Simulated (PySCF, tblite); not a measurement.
# C₂H₁₁GeNSi₂: geometry, infrared bands and NMR shifts

Aim: predict the infrared bands and NMR shifts of C₂H₁₁GeNSi₂ (`C=C[SiH2][N]([SiH3])[GeH3]`).

Computed with tblite 0.8.0 and PySCF 2.14.0, with density-fitted response routines of our own, on a single molecule in the gas phase. Atoms are numbered from 0 throughout.

**1. Starting geometry**

17 atoms, charge 0, multiplicity 1; geometry from: force field or distance geometry start.

Bonds of the start (Å): C0–C1 1.34, C1–Si2 1.84, Si2–N3 1.75, N3–Si4 1.76, N3–Ge5 1.81, C0–H6 1.09, C0–H7 1.08, C1–H8 1.08, Si2–H9 1.45, Si2–H10 1.47, Si4–H11 1.47, Si4–H12 1.47, Si4–H13 1.47, Ge5–H14 1.54, Ge5–H15 1.56, Ge5–H16 1.55.

**2. Relaxing the molecule with GFN2-xTB**

What the job is given:

```
{"job": {"kind": "relax", "xc": "GFN2-xTB", "basis": "xTB"}, "charge": 0, "multiplicity": 1}
C      3.044900    -0.623800     0.017500
C      2.099300     0.321800    -0.023200
Si     0.547000     0.065200    -0.980600
N     -0.778800     0.024100     0.154100
Si    -1.858700    -1.366700     0.098900
Ge    -1.523100     1.592500     0.682500
H      3.951200    -0.451400     0.591900
H      2.939900    -1.557700    -0.505700
H      2.215600     1.246900     0.513800
H      0.456900     1.096200    -1.994500
H      0.701400    -1.227200    -1.665300
H     -2.647700    -1.372000     1.338400
H     -1.058500    -2.598100     0.027800
H     -2.814800    -1.235400    -1.013400
H     -2.023800     2.525100    -0.440500
H     -0.506000     2.315500     1.623000
H     -2.751800     1.257000     1.565400
```

Started as:

```
OMP_NUM_THREADS=1 python probes_run.py task.json out
```

The driver reads the jobs from task.json and runs them one after another.

The program printed:

```text
step      E/eV     max force
  0    -494.95978    1.225
  1    -495.01349    1.028
  2    -495.05656    0.483
  3    -495.08051    0.428
  4    -495.09902    0.524
  5    -495.11624    0.333
  6    -495.12483    0.266
  7    -495.13151    0.241
  8    -495.13734    0.215
  9    -495.14148    0.167
 10    -495.14420    0.133
 11    -495.14653    0.152
 12    -495.14945    0.188
 13    -495.15331    0.215
 14    -495.15703    0.163
 15    -495.15932    0.088
 16    -495.16064    0.085
 17    -495.16188    0.112
 18    -495.16348    0.138
 19    -495.16552    0.135
 20    -495.16791    0.145
 21    -495.17044    0.140
 22    -495.17270    0.107
 23    -495.17431    0.081
 24    -495.17534    0.072
 25    -495.17618    0.066
 26    -495.17717    0.081
 27    -495.17823    0.087
 28    -495.17908    0.086
 29    -495.17971    0.082
 30    -495.18035    0.069
 31    -495.18115    0.096
 32    -495.18192    0.086
 33    -495.18244    0.042
 34    -495.18276    0.045
 35    -495.18306    0.048
 36    -495.18348    0.064
 37    -495.18399    0.074
 38    -495.18457    0.065
 39    -495.18518    0.068
 40    -495.18578    0.072
 41    -495.18630    0.056
 42    -495.18669    0.047
 43    -495.18701    0.047
 44    -495.18734    0.044
 45    -495.18770    0.049
 46    -495.18802    0.045
 47    -495.18827    0.035
 48    -495.18846    0.032
 49    -495.18863    0.029
 50    -495.18874    0.020
 51    -495.18881    0.023
 52    -495.18888    0.023
 53    -495.18898    0.027
 54    -495.18910    0.025
 55    -495.18921    0.028
 56    -495.18929    0.023
 57    -495.18936    0.021
 58    -495.18943    0.022
 59    -495.18951    0.025
 60    -495.18958    0.022
 61    -495.18963    0.020
 62    -495.18968    0.018
 63    -495.18973    0.020
 64    -495.18979    0.020
 65    -495.18985    0.018
 66    -495.18990    0.013
 67    -495.18994    0.014
 68    -495.18998    0.018
 69    -495.19004    0.020
 70    -495.19012    0.022
 71    -495.19018    0.014
 72    -495.19022    0.016
 73    -495.19024    0.015
 74    -495.19027    0.016
 75    -495.19033    0.026
 76    -495.19044    0.032
 77    -495.19057    0.028
 78    -495.19069    0.030
 79    -495.19078    0.026
 80    -495.19089    0.033
 81    -495.19109    0.051
 82    -495.19138    0.057
 83    -495.19180    0.042
 84    -495.19213    0.041
 85    -495.19248    0.042
 86    -495.19276    0.047
 87    -495.19318    0.046
 88    -495.19346    0.100
 89    -495.19392    0.068
 90    -495.19441    0.056
 91    -495.19516    0.167
 92    -495.19575    0.064
 93    -495.19623    0.039
 94    -495.19628    0.164
 95    -495.19689    0.034
 96    -495.19715    0.034
 97    -495.19767    0.127
 98    -495.19817    0.027
 99    -495.19850    0.050
100    -495.19878    0.093
101    -495.19914    0.050
102    -495.19930    0.061
103    -495.19960    0.052
104    -495.19975    0.032
105    -495.19999    0.056
106    -495.20022    0.083
107    -495.20058    0.083
108    -495.20088    0.058
109    -495.20105    0.028
110    -495.20115    0.035
111    -495.20118    0.060
112    -495.20133    0.036
113    -495.20142    0.023
114    -495.20157    0.017
115    -495.20163    0.029
116    -495.20171    0.024
117    -495.20175    0.020
118    -495.20181    0.013
119    -495.20185    0.021
120    -495.20189    0.015
121    -495.20191    0.013
122    -495.20194    0.014
123    -495.20196    0.015
124    -495.20199    0.019
125    -495.20202    0.018
126    -495.20206    0.013
127    -495.20209    0.009
```

Relaxation path: (not every step is listed)

```csv
step,energy from step 0 (eV),largest force (eV/Å)
0,0.0000,1.2253
1,-0.0537,1.0275
2,-0.0968,0.4825
3,-0.1207,0.4277
4,-0.1392,0.5245
5,-0.1565,0.3329
6,-0.1650,0.2663
7,-0.1717,0.2414
8,-0.1776,0.2150
19,-0.2057,0.1353
30,-0.2206,0.0688
41,-0.2265,0.0564
52,-0.2291,0.0227
63,-0.2299,0.0204
74,-0.2305,0.0160
85,-0.2327,0.0415
96,-0.2374,0.0342
107,-0.2408,0.0833
118,-0.2420,0.0127
122,-0.2422,0.0142
123,-0.2422,0.0152
124,-0.2422,0.0187
125,-0.2422,0.0184
126,-0.2423,0.0130
127,-0.2423,0.0093
```

Close pairs (by a distance rule), those that changed most:

```csv
bond,before (Å),after (Å),change (Å)
Ge5–H15,1.563,1.501,-0.062
Ge5–H16,1.550,1.497,-0.052
C1–Si2,1.842,1.884,+0.042
Ge5–H14,1.543,1.504,-0.039
Si2–H9,1.449,1.473,+0.024
N3–Si4,1.762,1.738,-0.024
C0–C1,1.338,1.323,-0.015
N3–Ge5,1.815,1.827,+0.012
```

The final coordinates are the input of the step that follows.

**3. Infrared spectrum with GFN2-xTB**

What the job is given:

```
{"job": {"kind": "ir", "xc": "GFN2-xTB", "basis": "xTB"}, "charge": 0, "multiplicity": 1}
C      3.201061    -0.350067    -0.092436
C      1.972166     0.031984     0.213604
Si     0.504115    -0.064445    -0.962786
N     -0.948003    -0.020831     0.004152
Si    -2.024316    -1.380104     0.124353
Ge    -1.415291     1.627081     0.639972
H      4.026298    -0.290698     0.601822
H      3.436723    -0.745992    -1.067170
H      1.782602     0.421072     1.209468
H      0.511569     1.080698    -1.888808
H      0.486289    -1.315889    -1.721781
H     -2.939126    -1.108103     1.235495
H     -1.209029    -2.565779     0.390929
H     -2.780184    -1.545821    -1.123314
H     -1.897236     2.500672    -0.486029
H     -0.210279     2.274420     1.258018
H     -2.504357     1.463832     1.654598
```

The program printed:

```text
mode    cm-1     km/mol
  1     -32.8      1.74
  2      22.9      0.32
  3      52.8      0.02
  4      61.1      0.27
  5      88.5      0.41
  6     158.5      0.32
  7     181.2      0.47
  8     204.6      8.13
  9     289.9      2.63
 10     392.3     12.24
 11     422.6      3.59
 12     533.2     25.78
 13     547.7     64.31
 14     557.3     29.30
 15     575.9     96.81
 16     587.0     57.16
 17     591.1     23.01
 18     703.0     59.77
 19     736.2    339.90
 20     761.0    207.22
 21     768.6    259.09
 22     780.1    232.42
 23     785.3    602.97
 24     811.1    255.99
 25     813.6    193.15
 26     839.0    275.38
 27     859.8    168.51
 28     919.2     12.36
 29     988.1    509.77
 30    1004.8     19.71
 31    1026.5     18.21
 32    1263.9      3.03
 33    1419.6      1.11
 34    1671.4     20.42
 35    1920.5    152.22
 36    1990.8    450.39
 37    2032.0    412.91
 38    2162.5    362.42
 39    2196.5    360.65
 40    2224.8    257.57
 41    2239.0    171.33
 42    2251.5    524.69
 43    3001.5     45.38
 44    3068.4     44.44
 45    3100.4     43.30
```

The strongest bands and the atoms that carry them (share of the mass-weighted mode):

```csv
cm⁻¹,km/mol,atoms
736,339.9,"H9 30 %, H10 24 %, Si2 24 %"
785,603.0,"H13 31 %, H12 14 %, H9 13 %"
988,509.8,N3 74 %
1991,450.4,"H15 50 %, H14 42 %"
2032,412.9,"H16 73 %, H15 22 %"
2162,362.4,H9 95 %
2196,360.6,H13 95 %
2252,524.7,"H10 72 %, H12 21 %"
```

**4. Shielding tensors: PBE0/pcSseg-1**

Same as in step 3 but for these lines:

```diff
@@ -1,2 +1,2 @@
-{"job": {"kind": "ir", "xc": "GFN2-xTB", "basis": "xTB"}, "charge": 0, "multiplicity": 1}
+{"job": {"kind": "nmr", "xc": "PBE0", "basis": "pcSseg-1"}, "charge": 0, "multiplicity": 1}
 C      3.201061    -0.350067    -0.092436
```

With the program's defaults for keys left out, this is: GIAO PBE0/pcSseg-1 NMR shielding, non-relativistic, gas phase.

The program printed:

```text
coarse grid: 62912 points
cycle   1  E = -2792.5479295596  dE = -3.236e-01  |g| = 9.817e-01  |ddm| = 3.820e+00
cycle   2  E = -2792.4534062392  dE =  9.452e-02  |g| = 1.141e+00  |ddm| = 1.274e+00
cycle   3  E = -2792.6332156778  dE = -1.798e-01  |g| = 2.242e-01  |ddm| = 9.527e-01
cycle   4  E = -2792.6437497812  dE = -1.053e-02  |g| = 6.427e-02  |ddm| = 2.337e-01
cycle   5  E = -2792.6444268798  dE = -6.771e-04  |g| = 8.725e-03  |ddm| = 5.585e-02
cycle   6  E = -2792.6444388664  dE = -1.199e-05  |g| = 4.298e-03  |ddm| = 9.651e-03
cycle   7  E = -2792.6444431325  dE = -4.266e-06  |g| = 1.268e-03  |ddm| = 4.033e-03
final grid: 129392 points
cycle   8  E = -2792.6444623349  dE =  5.834e-07  |g| = 2.016e-03  |ddm| = 3.517e-03
cycle   9  E = -2792.6444601427  dE =  2.192e-06  |g| = 3.524e-03  |ddm| = 4.345e-03
cycle  10  E = -2792.6444633989  dE = -3.256e-06  |g| = 1.699e-04  |ddm| = 2.705e-03
cycle  11  E = -2792.6444634052  dE = -6.283e-09  |g| = 3.458e-05  |ddm| = 1.830e-04
cycle  12  E = -2792.6444634054  dE = -1.901e-10  |g| = 6.989e-06  |ddm| = 3.336e-05
converged SCF energy = -2792.6444634054

GIAO shielding tensors (ppm)
atom      isotropic    diamagn.    paramagn.     s11        s22        s33       span
  0 C       45.071     252.606    -207.536    -83.837     49.813    169.237    253.074
  1 C       42.556     263.170    -220.614    -76.230     41.160    162.737    238.968
  2 Si     382.770     882.856    -500.086    341.059    362.956    444.295    103.236
  3 N      284.428     334.909     -50.481    258.465    292.727    302.091     43.626
  4 Si     390.476     880.670    -490.194    334.933    368.213    468.281    133.348
  5 Ge    1447.344    2756.089   -1308.745   1303.241   1371.470   1667.322    364.080
  6 H       25.246      28.653      -3.407     21.664     24.736     29.339      7.675
  7 H       25.692      30.719      -5.027     21.684     24.996     30.395      8.711
  8 H       25.173      33.976      -8.803     21.198     24.386     29.936      8.737
  9 H       26.619      30.944      -4.325     22.934     25.599     31.323      8.389
 10 H       26.663      31.667      -5.004     22.725     25.909     31.355      8.630
 11 H       26.921      29.917      -2.996     22.920     25.878     31.965      9.044
 12 H       26.761      30.213      -3.452     22.737     25.168     32.379      9.642
 13 H       26.788      29.250      -2.462     22.935     24.369     33.061     10.126
 14 H       27.032      29.155      -2.123     20.069     22.356     38.672     18.603
 15 H       27.040      30.012      -2.972     19.661     23.561     37.899     18.238
 16 H       27.127      29.627      -2.501     20.287     22.967     38.126     17.840
```

It took 28 s on 1 thread of AMD EPYC 7R43, shared host; peak memory 1 GiB.

Shifts follow as δ = σ(reference) − σ, with reference shieldings (ppm) from runs at the same level and on the same kind of geometry: ¹H TMS 31.72, ¹³C TMS 186.9, ²⁹Si TMS 349.2, ¹⁵N NH3 267.7, ⁷³Ge GeMe4 1331. The references are single molecules in the gas phase, so shifts against H2O, NH3, PH3, H3PO4 or CFCl3 are not on the usual liquid scales and can be off by tens of ppm. Atoms listed in one row are averaged.

```csv
atoms,environment,σ (ppm),δ (ppm)
C1,alkene CH,42.6,144.4
C0,terminal =CH2 carbon,45.1,141.9
H8,hydrogen on an alkene CH,25.17,6.54
H6,hydrogen on a terminal =CH2 carbon,25.25,6.47
H7,hydrogen on a terminal =CH2 carbon,25.69,6.03
"H9, H10","hydrogen on a silicon bonded to C, N",26.64,5.08
"H11, H12, H13",hydrogen on a silicon bonded to N,26.82,4.89
"H14, H15, H16",hydrogen on a germanium bonded to N,27.07,4.65
Si2,"silicon bonded to C, N, 2 H",382.8,-33.6
Si4,"silicon bonded to N, 3 H",390.5,-41.3
N3,"nitrogen bonded to Ge, 2 Si",284.4,-16.7
Ge5,"germanium bonded to N, 3 H",1447,-116
```

Charges from the same density, by scheme (e):

```csv
atoms,Mulliken,IAO,Hirshfeld,ESP fit
C0,-0.16,-0.28,-0.08,-0.37
C1,-0.49,-0.43,-0.14,-0.27
Si2,0.83,0.88,0.36,0.53
N3,-1.14,-1.00,-0.35,-0.51
Si4,0.66,0.74,0.34,0.47
Ge5,0.44,0.61,0.35,0.35
```

Mayer bond orders: C0–C1 2.00, C1–Si2 0.88, Si2–N3 0.88, N3–Si4 0.91, N3–Ge5 0.79.

**5. Summary of results**

| quantity | value |
| --- | --- |
| strongest single infrared mode (GFN2-xTB) | 785 cm⁻¹, 603 km/mol |
| zero-point energy (GFN2-xTB) | 68.1 kcal/mol |
| ¹³C shifts against TMS (PBE0/pcSseg-1) | 144.4, 141.9 ppm |
| ¹H shifts against TMS (PBE0/pcSseg-1, means over atoms taken as alike) | 6.54, 6.47, 6.03, 5.08, 4.89, 4.65 ppm |
| ²⁹Si shifts against TMS (PBE0/pcSseg-1) | -33.6, -41.3 ppm |
| ¹⁵N shifts against NH3 (PBE0/pcSseg-1) | -16.7 ppm |
| ⁷³Ge shifts against GeMe4 (PBE0/pcSseg-1) | -116 ppm |

What this shows: The optimisation took 127 steps and gained 0.242 eV; among the close pairs (by a distance rule), Ge5–H15 changed most, from 1.563 to 1.501 Å. The lowest mode is imaginary (33i cm⁻¹), so the xTB geometry is not a minimum. The strongest single mode, at 785 cm⁻¹, has its largest shares on H13, H12 and H9 (the list is cut at 3 atoms). GFN2-xTB is a fitted tight-binding method: band positions and strengths are rough. Its intensities can rank the bands wrongly. The most deshielded carbon is C1 (alkene CH), at 144.4 ppm: an sp2 carbon of a C=C bond. The most deshielded hydrogen is H8 (hydrogen on an alkene CH), at 6.54 ppm: attached to an sp2 carbon and in the plane of the double bond. At PBE0/pcSseg-1: The widest tensor belongs to Ge5: span 364 ppm, with a paramagnetic part of -1309 ppm. Spin-orbit coupling is left out, which matters for shieldings and couplings at and beside the heavy atoms.
